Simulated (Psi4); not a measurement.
# InHCl (SMILES [Cl][InH]) at USCAN/def2-SVP (core potential, sweep point 2)

What is the vertical electron affinity of InHCl at USCAN/def2-SVP (core potential, sweep point 2)? 

The results are computed with Psi4 1.11.

### Step 1. The molecule

The species is InHCl (3 atoms), meant as a doublet with charge 0. SMILES: `[Cl][InH]`. The coordinates come from a PBE0-D4/def2-TZVP relaxation.

Bond lengths: Cl1–In2 2.365 Å, In2–H3 1.773 Å. Angles: Cl1–In2–H3 115.3°.

### Step 2. The energy at USCAN/def2-SVP (core potential, sweep point 2)

The input, job.inp:

```
memory 1.6 GB

molecule geom {
  0 2
  Cl    -1.649800     0.396800    -0.867400
  In     0.409500     0.542400     0.286100
  H      1.229400    -1.003900     0.568100
  units angstrom
  symmetry c1
}

set basis def2-SVP
set reference uks
set puream true
set scf_type pk
set dft_radial_points 99
set dft_spherical_points 590
set maxiter 150

energy_value = energy('scan')
```

Command:

```sh
psi4 job.inp job.out -n 1
```

job.out:

```text
[...]
    !!!  WARNING: ECP capability is in beta. Please check occupations closely.  !!!
[...]
  Running in c1 symmetry.
[...]
  Nuclear repulsion =   88.717601164286492
[...]
  Multiplicity = 2
[...]
  Nalpha       = 20
  Nbeta        = 19
[...]
    Number of basis functions: 49
[...]
   @UKS iter   1:  -650.82163473612013   -8.92614e-01   6.97687e-03 ADIIS/DIIS
[...]
   @UKS iter  10:  -650.88711526131078   -4.03361e-09   1.96670e-07 DIIS
[...]
   @S^2 Observed:                7.585903421E-01
[...]
    Orbital Energies [Eh]
    ---------------------
    Alpha Occupied:
       1A   -101.166704     2A     -9.336328     3A     -7.083854
       4A     -7.078746     5A     -7.078253     6A     -4.650906
       7A     -3.051044     8A     -3.044802     9A     -3.042694
      10A     -0.764334    11A     -0.734666    12A     -0.731871
      13A     -0.729987    14A     -0.727975    15A     -0.704114
      16A     -0.404269    17A     -0.313024    18A     -0.277085
      19A     -0.274957    20A     -0.205470
    Alpha Virtual:
      21A     -0.095670    22A     -0.014263    23A      0.041316
      24A      0.130494    25A      0.161336    26A      0.176978
[...]
  @UKS Final Energy:  -650.88711526131078
   => Energetics <=
    Nuclear Repulsion Energy =             88.7176011642864921
    One-Electron Energy =               -1148.1204769915061661
    Two-Electron Energy =                 453.9511474845527346
    DFT Exchange-Correlation Energy =     -45.4353869186437862
    Empirical Dispersion Energy =           0.0000000000000000
    VV10 Nonlocal Energy =                  0.0000000000000000
    Total Energy =                       -650.8871152613107824
[...]
 Multipole Moments:
 ------------------------------------------------------------------------------------
     Multipole            Electronic (a.u.)      Nuclear  (a.u.)        Total (a.u.)
 ------------------------------------------------------------------------------------
 L = 1.  Multiply by 2.5417464519 to convert [e a0] to [Debye]
 Dipole X            :         35.3245024          -34.3160511            1.0084513
 Dipole Y            :          4.5370542           -4.3716373            0.1654170
 Dipole Z            :          0.0000000            0.0000000            0.0000000
 Magnitude           :                                                    1.0219280
[...]
```

Run time: 6.6 s. Hardware: 1 thread of Intel Xeon 6975P-C (Granite Rapids), shared host; peak memory 0.71 GiB.

### Step 3. The singlet anion, same level

The input, input.in:

```
memory 1600 mb

molecule {
  -1 1
  Cl    -1.649800     0.396800    -0.867400
  In     0.409500     0.542400     0.286100
  H      1.229400    -1.003900     0.568100
  units angstrom
  symmetry c1
}

set {
  puream               true
  scf_type             pk
  dft_radial_points    99
  dft_spherical_points 590
}

energy('scan/def2-SVP')
print_variables()
```

Command:

```sh
psi4 -n 1 input.in input.out
```

input.out:

```text
[...]
    !!!  WARNING: ECP capability is in beta. Please check occupations closely.  !!!
[...]
  Running in c1 symmetry.
[...]
  Nuclear repulsion =   88.717601164286492
[...]
  Multiplicity = 1
[...]
  Nalpha       = 20
  Nbeta        = 20
[...]
    Number of basis functions: 49
[...]
   @RKS iter   1:  -650.79947247456118   -8.70451e-01   9.19140e-03 ADIIS/DIIS
[...]
   @RKS iter   8:  -650.93787045752163   -1.72602e-07   8.72853e-07 DIIS
[...]
    Orbital Energies [Eh]
    ---------------------
    Doubly Occupied:
       1A   -100.955145     2A     -9.125818     3A     -6.871625
       4A     -6.869211     5A     -6.867710     6A     -4.397255
       7A     -2.797388     8A     -2.791937     9A     -2.787025
      10A     -0.544879    11A     -0.478973    12A     -0.478858
      13A     -0.474045    14A     -0.472050    15A     -0.463804
      16A     -0.171078    17A     -0.087035    18A     -0.080412
      19A     -0.072303    20A      0.046569
[...]
  @RKS Final Energy:  -650.93787045752163
   => Energetics <=
    Nuclear Repulsion Energy =             88.7176011642864921
    One-Electron Energy =               -1157.0997351343492028
    Two-Electron Energy =                 463.1186777674435007
    DFT Exchange-Correlation Energy =     -45.6744142549023806
    Empirical Dispersion Energy =           0.0000000000000000
    VV10 Nonlocal Energy =                  0.0000000000000000
    Total Energy =                       -650.9378704575216261
[...]
 Multipole Moments:
 ------------------------------------------------------------------------------------
     Multipole            Electronic (a.u.)      Nuclear  (a.u.)        Total (a.u.)
 ------------------------------------------------------------------------------------
 L = 1.  Multiply by 2.5417464519 to convert [e a0] to [Debye]
 Dipole X            :         34.3732580          -34.3160511            0.0572069
 Dipole Y            :          4.2284151           -4.3716373           -0.1432222
 Dipole Z            :          0.0000020            0.0000000            0.0000020
 Magnitude           :                                                    0.1542246
[...]
```

It took 4.5 s on 1 thread of Intel Xeon 6975P-C (Granite Rapids), shared host; peak memory 0.71 GiB.

### Step 4. Outcome

Level: USCAN/def2-SVP (core potential, sweep point 2).

| quantity | value |
| --- | --- |
| doublet InHCl: total energy | -650.88712 Eh |
| doublet InHCl: dipole moment | 2.60 D |
| doublet InHCl: HOMO energy (highest over α and β) | -5.59 eV |
| doublet InHCl: LUMO energy (lowest over α and β) | -3.87 eV |
| doublet InHCl: ⟨S²⟩ | 0.759 |
| singlet anion: total energy | -650.93787 Eh |
| singlet anion: HOMO energy | 1.27 eV |
| singlet anion: LUMO energy | 3.06 eV |
| singlet anion: HOMO–LUMO gap (to an unbound level, set by the basis) | 1.79 eV |
| vertical electron affinity (to the singlet anion) | 1.381 eV |

At fixed nuclei the extra electron is bound by 1.38 eV (32 kcal/mol). The basis has no diffuse functions, so the error can be as large as this value. The HOMO (singlet anion) lies at positive energy, 1.27 eV, as semi-local functionals often give for anions; only total energies tell whether the electron is bound.
